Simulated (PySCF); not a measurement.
# C7H11N: runs on many settings, part 2 of 2

PySCF 2.14.0. Atoms count from 0.

## 5. J couplings: KT2/ANO-RCC-VDZP in cyclohexane

What the job is given:

```
{"job": {"kind": "j", "xc": "KT2", "basis": "ANO-RCC-VDZP", "solvent": "cyclohexane"}, "charge": 0, "multiplicity": 1}
C     -2.890313     0.275415     0.103048
C     -1.714797     0.406320    -0.481550
C     -0.406176     0.047580     0.149701
C      0.507126     1.274856     0.260177
C      1.913553     0.865991     0.594600
N      2.415830    -0.280542     0.511775
C      1.634695    -1.391932     0.040969
C      0.335781    -1.012747    -0.672488
H     -3.807978     0.544849    -0.391642
H     -2.985431    -0.108894     1.105742
H     -1.646124     0.794633    -1.490234
H     -0.585502    -0.349536     1.154838
H      0.137738     1.966278     1.021168
H      0.523183     1.817973    -0.690872
H      2.570265     1.654893     0.948924
H      2.285604    -1.971852    -0.620824
H      1.423364    -2.020041     0.913860
H      0.567521    -0.606027    -1.659828
H     -0.288140    -1.897965    -0.804827
```

Level: KT2/ANO-RCC-VDZP indirect spin-spin coupling, non-relativistic, IEF-PCM cyclohexane.

Standard output:

```text
coarse grid: 15488 points
cycle   1  E = -333.8905744006  dE =  8.606e-01  |g| = 5.599e-01  |ddm| = 6.152e+00
cycle   2  E = -333.7911390721  dE =  9.944e-02  |g| = 8.390e-01  |ddm| = 1.880e+00
cycle   3  E = -333.9699612335  dE = -1.788e-01  |g| = 2.232e-01  |ddm| = 1.263e+00
cycle   4  E = -333.9813936050  dE = -1.143e-02  |g| = 5.461e-02  |ddm| = 2.734e-01
cycle   5  E = -333.9820732862  dE = -6.797e-04  |g| = 1.388e-02  |ddm| = 7.403e-02
cycle   6  E = -333.9821068086  dE = -3.352e-05  |g| = 7.361e-03  |ddm| = 2.180e-02
cycle   7  E = -333.9821201946  dE = -1.339e-05  |g| = 2.301e-03  |ddm| = 9.573e-03
cycle   8  E = -333.9821216363  dE = -1.442e-06  |g| = 3.735e-04  |ddm| = 2.702e-03
final grid: 148544 points
cycle   9  E = -333.9506054308  dE = -1.793e-04  |g| = 1.456e-02  |ddm| = 9.316e-02
cycle  10  E = -333.9505513739  dE =  5.406e-05  |g| = 2.008e-02  |ddm| = 4.492e-02
cycle  11  E = -333.9506614989  dE = -1.101e-04  |g| = 3.106e-03  |ddm| = 2.746e-02
cycle  12  E = -333.9506639448  dE = -2.446e-06  |g| = 9.295e-04  |ddm| = 4.171e-03
cycle  13  E = -333.9506641636  dE = -2.188e-07  |g| = 2.222e-04  |ddm| = 1.127e-03
cycle  14  E = -333.9506641761  dE = -1.253e-08  |g| = 6.360e-05  |ddm| = 2.771e-04
cycle  15  E = -333.9506641769  dE = -8.388e-10  |g| = 2.924e-05  |ddm| = 8.801e-05
converged SCF energy = -333.9506641769

Indirect spin-spin couplings (Hz)
  i      j    bonds     total        FC       PSO       DSO        SD
  0 C    1 C    1    205.852   213.989    -8.286     0.148         -
  0 C    2 C    2     -5.005    -4.684    -0.302    -0.019         -
  0 C    3 C    3      3.396     3.342     0.093    -0.039         -
  0 C    4 C    4      0.293     0.312     0.030    -0.049         -
  0 C    6 C    4      0.180     0.205     0.021    -0.046         -
  0 C    7 C    3      3.443     3.357     0.126    -0.040         -
  0 C    8 H    1    120.736   119.627     0.514     0.595         -
  0 C    9 H    1    128.491   127.408     0.443     0.640         -
  0 C   10 H    2      4.577     6.246    -1.144    -0.525         -
  0 C   11 H    3      8.100     8.336    -0.324     0.088         -
  0 C   12 H    4     -0.451    -0.430     0.018    -0.039         -
  0 C   13 H    4     -0.316    -0.276     0.172    -0.212         -
  0 C   14 H    5      0.424     0.477     0.175    -0.228         -
  0 C   15 H    5      0.296     0.356     0.179    -0.239         -
  0 C   17 H    4     -0.436    -0.388     0.203    -0.251         -
  0 C   18 H    4     -0.453    -0.451     0.024    -0.025         -
  1 C    2 C    1     66.418    67.591    -1.444     0.271         -
  1 C    3 C    2     -3.679    -3.490    -0.240     0.051         -
  1 C    4 C    3      2.272     2.280     0.034    -0.041         -
  1 C    5 N    4     -0.256    -0.256    -0.022     0.023    -0.001
  1 C    6 C    3      2.424     2.479    -0.011    -0.044         -
  1 C    7 C    2     -3.678    -3.480    -0.248     0.050         -
  1 C    8 H    2      0.587     2.340    -1.227    -0.526         -
  1 C    9 H    2     -3.721    -1.854    -1.375    -0.492         -
  1 C   10 H    1    139.884   138.790     0.159     0.935         -
  1 C   11 H    2     -3.169    -2.873    -0.280    -0.016         -
  1 C   12 H    3      0.625     0.596    -0.032     0.061         -
  1 C   13 H    3      5.110     5.076    -0.182     0.216         -
  1 C   14 H    4      1.261     1.306     0.221    -0.267         -
  1 C   15 H    4      1.015     1.069     0.204    -0.258         -
  1 C   16 H    4     -0.523    -0.477     0.132    -0.177         -
  1 C   17 H    3      2.650     2.667    -0.153     0.136         -
  1 C   18 H    3      2.666     2.591    -0.080     0.155         -
  2 C    3 C    1     53.056    53.216    -0.437     0.277         -
  2 C    4 C    2     -1.139    -1.121    -0.076     0.058         -
  2 C    5 N    3     -0.302    -0.401     0.092    -0.006     0.012
  2 C    6 C    2     -1.803    -1.752    -0.112     0.061         -
  2 C    7 C    1     51.906    52.123    -0.494     0.277         -
  2 C    8 H    3     14.910    15.112     0.210    -0.412         -
  2 C    9 H    3      9.903    10.006    -0.202     0.099         -
  2 C   10 H    2      4.881     5.016    -0.055    -0.080         -
  2 C   11 H    1    110.766   108.948     0.570     1.248         -
  2 C   12 H    2     -1.472    -1.495     0.007     0.016         -
  2 C   13 H    2     -4.921    -5.055     0.095     0.040         -
  2 C   14 H    3      5.264     5.400     0.231    -0.367         -
  2 C   15 H    3      7.886     8.013     0.236    -0.363         -
  2 C   16 H    3      1.288     1.218    -0.010     0.081         -
  2 C   17 H    2     -4.251    -4.371     0.059     0.061         -
  2 C   18 H    2     -3.146    -3.165    -0.002     0.020         -
  3 C    4 C    1     62.806    63.988    -1.447     0.265         -
  3 C    5 N    2      2.274     1.696     0.621     0.016    -0.060
  3 C    6 C    3      4.496     4.622    -0.134     0.009         -
  3 C    7 C    2     -2.482    -2.397    -0.136     0.051         -
  3 C    8 H    4     -1.756    -1.711     0.189    -0.234         -
  3 C    9 H    4     -1.907    -1.885     0.080    -0.102         -
  3 C   10 H    3      3.129     3.100    -0.049     0.078         -
  3 C   11 H    2     -1.932    -1.969    -0.005     0.041         -
  3 C   12 H    1    101.764    99.972     0.835     0.956         -
  3 C   13 H    1     99.845    97.984     0.852     1.009         -
  3 C   14 H    2     18.249    18.484    -0.053    -0.182         -
  3 C   15 H    4     -1.947    -1.805     0.196    -0.339         -
  3 C   16 H    4     -2.055    -1.968     0.115    -0.201         -
  3 C   17 H    3      3.694     3.560    -0.024     0.157         -
  3 C   18 H    3      6.721     6.842     0.284    -0.404         -
  4 C    5 N    1    -46.442   -51.926     7.084    -0.080    -1.521
  4 C    6 C    2     -8.818    -8.336    -0.438    -0.044         -
  4 C    7 C    3      4.931     5.067    -0.163     0.027         -
  4 C    9 H    5     -0.266    -0.231     0.086    -0.121         -
  4 C   10 H    4     -0.186    -0.141     0.112    -0.157         -
  4 C   11 H    3      0.600     0.595    -0.066     0.071         -
  4 C   12 H    2     -4.274    -4.138    -0.145     0.009         -
  4 C   13 H    2     -7.750    -7.766    -0.035     0.052         -
  4 C   14 H    1    158.787   158.079    -0.301     1.009         -
  4 C   15 H    3     10.844    11.115     0.251    -0.522         -
  4 C   16 H    3      9.405     9.665     0.099    -0.359         -
  4 C   17 H    4     -0.656    -0.590    -0.098     0.031         -
  4 C   18 H    4     -0.435    -0.212     0.183    -0.405         -
  5 N    6 C    1     -6.735    -6.942     0.784    -0.102    -0.476
  5 N    7 C    2      0.246     0.144     0.123    -0.004    -0.017
  5 N   12 H    3     -3.108    -3.288    -0.003     0.181     0.003
  5 N   13 H    3     -4.226    -4.223    -0.049     0.130    -0.084
  5 N   14 H    2    -16.797   -18.093     1.232     0.169    -0.104
  5 N   15 H    2     -2.528    -2.719     0.179     0.010     0.002
  5 N   16 H    2      1.902     1.939    -0.017     0.008    -0.027
  5 N   17 H    3     -0.265    -0.269    -0.040     0.022     0.023
  5 N   18 H    3     -1.843    -1.970    -0.024     0.174    -0.024
  6 C    7 C    1     55.007    55.276    -0.517     0.249         -
  6 C    8 H    5     -0.198    -0.141     0.162    -0.219         -
  6 C    9 H    5     -0.284    -0.261     0.068    -0.092         -
  6 C   10 H    4     -0.162    -0.114     0.156    -0.204         -
  6 C   11 H    3      2.773     2.683    -0.099     0.189         -
  6 C   12 H    4     -1.085    -0.951     0.201    -0.336         -
  6 C   13 H    4     -2.218    -2.145     0.123    -0.196         -
  6 C   14 H    3     16.066    16.398     0.240    -0.572         -
  6 C   15 H    1    112.390   110.971     0.462     0.957         -
  6 C   16 H    1    108.217   106.750     0.466     1.001         -
  6 C   17 H    2     -4.273    -4.248    -0.016    -0.009         -
  6 C   18 H    2     -0.902    -0.928     0.065    -0.038         -
  7 C    8 H    4     -1.744    -1.702     0.193    -0.234         -
  7 C    9 H    4     -1.897    -1.873     0.087    -0.111         -
  7 C   10 H    3      3.196     3.162    -0.058     0.092         -
  7 C   11 H    2     -2.629    -2.699     0.029     0.040         -
  7 C   12 H    3      6.716     6.849     0.267    -0.400         -
  7 C   13 H    3      1.295     1.213     0.037     0.045         -
  7 C   14 H    4     -1.753    -1.599     0.245    -0.399         -
  7 C   15 H    2      1.379     1.424     0.033    -0.078         -
  7 C   16 H    2     -3.107    -3.086     0.034    -0.054         -
  7 C   17 H    1    104.331   102.517     0.784     1.029         -
  7 C   18 H    1    103.557   101.797     0.796     0.965         -
  8 H    9 H    2     -6.090    -5.460     2.894    -3.523         -
  8 H   10 H    3     10.695    11.082     0.236    -0.622         -
  8 H   11 H    4     -1.113    -0.610     1.031    -1.534         -
  8 H   14 H    6     -0.202     0.009     0.659    -0.871         -
  8 H   15 H    6     -0.286    -0.072     0.669    -0.882         -
  8 H   16 H    6     -0.188     0.004     0.567    -0.759         -
  8 H   18 H    5      0.240     0.409     0.440    -0.610         -
  9 H   10 H    3     19.325    20.721     1.859    -3.255         -
  9 H   11 H    4     -0.784    -1.296    -1.382     1.894         -
  9 H   12 H    5      0.220     0.188    -0.065     0.097         -
  9 H   13 H    5     -0.264    -0.002     0.784    -1.045         -
  9 H   14 H    6     -0.340    -0.178     0.531    -0.694         -
  9 H   15 H    6     -0.352    -0.168     0.605    -0.789         -
  9 H   18 H    5      0.242     0.238     0.009    -0.005         -
 10 H   11 H    3      9.796    10.643     1.824    -2.670         -
 10 H   12 H    4     -0.544    -0.400     0.547    -0.690         -
 10 H   13 H    4     -0.317    -0.824    -1.137     1.644         -
 10 H   15 H    5     -0.190    -0.021     0.651    -0.821         -
 10 H   16 H    5     -0.213     0.051     0.879    -1.143         -
 10 H   17 H    4     -0.389    -0.832    -0.998     1.441         -
 10 H   18 H    4     -0.551    -0.534     0.232    -0.249         -
 11 H   12 H    3      4.290     4.086    -0.136     0.340         -
 11 H   13 H    3     11.299    12.001     1.797    -2.499         -
 11 H   14 H    4     -1.084    -0.742     0.865    -1.207         -
 11 H   15 H    4     -0.921    -0.523     1.134    -1.532         -
 11 H   16 H    4     -0.419    -0.864    -1.107     1.551         -
 11 H   17 H    3     12.553    13.269     1.829    -2.545         -
 11 H   18 H    3      2.281     2.211     0.155    -0.085         -
 12 H   13 H    2    -26.461   -26.307     1.706    -1.860         -
 12 H   14 H    3      2.892     2.769     0.187    -0.064         -
 12 H   15 H    5     -0.262     0.223     1.293    -1.778         -
 12 H   16 H    5      3.972     4.249     0.771    -1.048         -
 12 H   17 H    4     -0.696    -0.303     1.216    -1.609         -
 12 H   18 H    4      1.968     2.416     1.353    -1.802         -
 13 H   14 H    3      0.777     0.911     0.650    -0.785         -
 13 H   15 H    5      4.426     4.703     0.767    -1.044         -
 13 H   16 H    5      7.161     7.606     1.212    -1.658         -
 13 H   17 H    4     -0.282    -0.733    -1.043     1.493         -
 13 H   18 H    4     -1.278    -0.920     1.106    -1.464         -
 14 H   15 H    4     -4.784    -4.255     1.345    -1.873         -
 14 H   16 H    4     -6.732    -6.210     1.299    -1.820         -
 14 H   17 H    5     -0.189     0.183     0.861    -1.233         -
 14 H   18 H    5      0.823     1.350     1.336    -1.863         -
 15 H   16 H    2    -27.186   -26.898     1.684    -1.972         -
 15 H   17 H    3      4.556     4.417    -0.026     0.165         -
 15 H   18 H    3      0.385     0.480     0.494    -0.588         -
 16 H   17 H    3     11.610    12.365     1.823    -2.578         -
 16 H   18 H    3      4.529     4.363     0.024     0.143         -
 17 H   18 H    2    -20.207   -20.007     1.690    -1.890         -
```

It took 88 s on 1 thread, shared host.

This basis has no tight s functions, so the Fermi-contact terms are rough.

A choice of the couplings up to four bonds, sorted by the number of bonds; isotopes 13C, 1H, 15N:

| pair | bonds | J (Hz) | Fermi contact (Hz) | dihedral (°) |
| --- | --- | --- | --- | --- |
| C0–C1 | 1 | 205.9 | 214.0 | – |
| C4–H14 | 1 | 158.8 | 158.1 | – |
| C1–H10 | 1 | 139.9 | 138.8 | – |
| C0–H9 | 1 | 128.5 | 127.4 | – |
| C0–H8 | 1 | 120.7 | 119.6 | – |
| C6–H15 | 1 | 112.4 | 111.0 | – |
| C2–H11 | 1 | 110.8 | 108.9 | – |
| C6–H16 | 1 | 108.2 | 106.8 | – |
| C7–H17 | 1 | 104.3 | 102.5 | – |
| H15–H16 | 2 | -27.2 | -26.9 | – |
| H12–H13 | 2 | -26.5 | -26.3 | – |
| H17–H18 | 2 | -20.2 | -20.0 | – |
| C3–H14 | 2 | 18.2 | 18.5 | – |
| N5–H14 | 2 | -16.8 | -18.1 | – |
| C4–C6 | 2 | -8.8 | -8.3 | – |
| C4–H13 | 2 | -7.8 | -7.8 | – |
| H8–H9 | 2 | -6.1 | -5.5 | – |
| C0–C2 | 2 | -5.0 | -4.7 | – |
| H9–H10 | 3 | 19.3 | 20.7 | 180 |
| C6–H14 | 3 | 16.1 | 16.4 | -179 |
| C2–H8 | 3 | 14.9 | 15.1 | -180 |
| H11–H17 | 3 | 12.6 | 13.3 | -177 |
| H16–H17 | 3 | 11.6 | 12.4 | -166 |
| H11–H13 | 3 | 11.3 | 12.0 | -168 |
| C4–H15 | 3 | 10.8 | 11.1 | 138 |
| H8–H10 | 3 | 10.7 | 11.1 | 0 |
| C2–H9 | 3 | 9.9 | 10.0 | 0 |
| H14–H16 | 4 | -6.7 | -6.2 | – |
| H14–H15 | 4 | -4.8 | -4.3 | – |
| C6–H13 | 4 | -2.2 | -2.1 | – |
| C3–H16 | 4 | -2.1 | -2.0 | – |
| H12–H18 | 4 | 2.0 | 2.4 | – |
| C3–H15 | 4 | -1.9 | -1.8 | – |
| C3–H9 | 4 | -1.9 | -1.9 | – |
| C7–H9 | 4 | -1.9 | -1.9 | – |
| C3–H8 | 4 | -1.8 | -1.7 | – |

The spin-dipole term was solved for some atoms only; pairs without it lack that part.

Quadrupole couplings from the field gradients of the same density:

| atom | isotope | eQq/h (MHz) | η |
| --- | --- | --- | --- |
| N5 | 14N | -4.834 | 0.34 |

Joined with the shifts from before (CAM-B3LYP/STO-3G, unscaled), the couplings predict the line list below for 600 MHz.

¹H NMR δ 7.89 (m, 1H), 5.48 (ddd, J = 19.3, 10.7, 9.8 Hz, 1H), 5.38 (ddd, J = 10.7, 6.1, 1.1 Hz, 1H), 5.25 (dd, J = 19.3, 6.1 Hz, 1H), 3.51 (dq, J = 27.2, 4.6 Hz, 1H), 2.96 (m, 1H), 1.93 (m, 1H), 1.81 (m, 1H), 1.47 (m, 1H), 1.34 (m, 1H), 1.12 (m, 1H).

## 6. NMR shieldings: CAM-B3LYP/6-31G*

The job, as its differences from that of step 5:

```diff
@@ -1,2 +1,2 @@
-{"job": {"kind": "j", "xc": "KT2", "basis": "ANO-RCC-VDZP", "solvent": "cyclohexane"}, "charge": 0, "multiplicity": 1}
+{"job": {"kind": "nmr", "xc": "CAM-B3LYP", "basis": "6-31G*", "pop": true, "grid": 0, "scf": {"max_cycle": 3}}, "charge": 0, "multiplicity": 1}
 C     -2.890313     0.275415     0.103048
```

With the program's defaults for keys left out, this is: GIAO CAM-B3LYP/6-31G* NMR shielding, non-relativistic, gas phase.

Standard output:

```text
final grid: 15488 points
cycle   1  E = -327.8907566127  dE =  1.361e+00  |g| = 4.136e-01  |ddm| = 3.995e+00
cycle   2  E = -327.8973487828  dE = -6.592e-03  |g| = 4.360e-01  |ddm| = 8.411e-01
cycle   3  E = -327.9377352915  dE = -4.039e-02  |g| = 8.743e-02  |ddm| = 4.368e-01
SCF not converged, last energy = -327.9377352915
```

It took 6.1 s on 1 thread, shared host.

**What went wrong.** The cap of 3 cycles ended the SCF at a gradient of 8.7e-02. The remedy is to raise the cap. Numbers printed on the way are no properties of the molecule.

## 7. Side by side: NMR shifts

Shifts (ppm) of some atoms, chosen among heavy atoms and hydrogens apart, with basis size and wall time:

| run | C4 | C1 | C0 | C6 | H15 | H16 | N5 | functions | time |
| --- | --- | --- | --- | --- | --- | --- | --- | --- | --- |
| CAM-B3LYP/STO-3G | 120.7 | 115.1 | 104.6 | 45.0 | 3.51 | 2.96 | 282.8 | 51 | 25 s |
| PBE0/pcSseg-1 | 164.9 | 152.7 | 120.0 | 53.5 | 4.30 | 3.83 | 378.3 | 191 | 82 s |

## 8. Summary of results

What follows sums up all 2 parts.

```
                                        quantity                                                                 value
              lowest singlet (PBE0/ANO-RCC-VDZP)                                           5.00 eV (248 nm), f = 0.002
        brightest single state of those computed                                          state 12, 7.64 eV, f = 0.250
                                  lowest triplet                                                               4.19 eV
       ¹³C shifts against TMS (CAM-B3LYP/STO-3G)                       120.7, 115.1, 104.6, 45.0, 36.6, 30.2, 27.4 ppm
        ¹H shifts against TMS (CAM-B3LYP/STO-3G)  7.89, 5.48, 5.38, 5.25, 3.51, 2.96, 1.93, 1.81, 1.47, 1.34, 1.12 ppm
       ¹⁵N shifts against NH3 (CAM-B3LYP/STO-3G)                                                             282.8 ppm
largest coupling of the table (KT2/ANO-RCC-VDZP)                                               ¹J(C,C) C0–C1, 205.9 Hz
                        range of the shift of N5                                                    282.8 to 378.3 ppm
                   property runs in this session                       5, of which 1 failed and 1 gave unsound results
```

In words: Single values in the summary come from the first run of each kind that ended normally (PBE0/ANO-RCC-VDZP; CAM-B3LYP/STO-3G; KT2/ANO-RCC-VDZP), which need not be the best level. A minimal basis gives no usable values, so read them as a test of settings alone. The first singlet state (HOMO→LUMO 0.78, HOMO→LUMO+2 0.18) lies at 5.00 eV and is weak; of the 25 states computed, the strongest absorption comes from state 12 at 7.64 eV. The lowest triplet lies 0.80 eV below the lowest singlet (triplets in Tamm-Dancoff, singlets in full TDDFT). States above −ε(HOMO) lie where TDDFT describes them poorly and they hang on the basis; the brightest is among them. The basis of PBE0/ANO-RCC-VDZP has no diffuse functions, so Rydberg states are missing and the high states are unreliable. At CAM-B3LYP/STO-3G: Shielding is most anisotropic at N5 (span 693 ppm, paramagnetic term -293 ppm). In the run at KT2/ANO-RCC-VDZP, the largest coupling of the table is C0–C1, 205.9 Hz, of which the Fermi-contact term gives 214.0 Hz. Couplings across rotatable bonds belong to this one conformer; where others are populated, the observed values are averages. In ppm, N5 moves most: its shift spreads over 95.4 ppm, from 282.8 (CAM-B3LYP/STO-3G) to 378.3 (PBE0/pcSseg-1). A minimal basis is unusable for shieldings, so that end is no result. Couplings from bases without tight functions are rough.
